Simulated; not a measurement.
# RaSi (CsCl type): a single-point run

Wanted: a converged single-point run for RaSi (CsCl type), and a check of what comes out. The structure is shown as the input types it.

Method: Kohn-Sham DFT, with the functional, basis and potentials that each input names.

2 further runs of the same task are left out: 2 that didn't finish.

## Step 1: The starting structure

The structure is cubic, space group Pm-3m (No. 221). The conventional cell has a = 4.037 Å, b = 4.037 Å, c = 4.037 Å, α = 90.00°, β = 90.00°, γ = 90.00°. Ra (site symmetry m-3m) has 8 Si at 3.50 Å as nearest neighbours. Si (site symmetry m-3m) has 8 Ra at 3.50 Å as nearest neighbours.

As a file:

```
CELL_PARAMETERS angstrom
4.03714 0.00000 0.00000
0.00000 4.03714 0.00000
0.00000 0.00000 4.03714
ATOMIC_POSITIONS crystal
Ra 0.00000 0.00000 0.00000
Si 0.50000 0.50000 0.50000
```

## Step 2: The calculation

input.yaml

```yaml
crystal:
  lattice:
    - [4.0371419625, 0.0, 0.0]
    - [0.0, 4.0371419625, 0.0]
    - [0.0, 0.0, 4.0371419625]
  atoms:
    - { symbol: Ra, position: [0.0, 0.0, 0.0] }
    - { symbol: Si, position: [0.5, 0.5, 0.5] }
basis:
  ecutwfc: 600
  ecutrho_ratio: 5
kpoints:
  mp_grid: { grid: [8, 8, 8] }
hamiltonian:
  xc: pbesol
  hubbard: { sites: [{ species: Si, l: p, u_eff: -5.0 }] }
scf:
  occupations: { method: gaussian, width: 0.05 }
  max_iter: 50
output:
  forces: true
  stress: true
```

Started as:

```
$ dft run input.yaml --threads 4 --pin off --max-ram 4096MiB --backend cpu --events-out ev --progress --plain --runs-dir out
```

What happens when this is run?

The program finished normally. That alone doesn't make the input a sound one.

The suspect setting: hamiltonian.hubbard.sites is [{species: Si, l: p, u_eff: -5.0}]. A U of this value distorts the shell's occupations and the levels near the Fermi energy.

Run again and compare: delete hamiltonian.hubbard.sites.

Of two timed runs behind this (inputs of 2 atoms), the shorter took 1.4 s of wall time and the longer 1.6 s, on 4 threads of Arm Neoverse V2. Among them: PBEsol single point, 1.4 s. The hosts were shared, so the times are rough. The program was a development build.
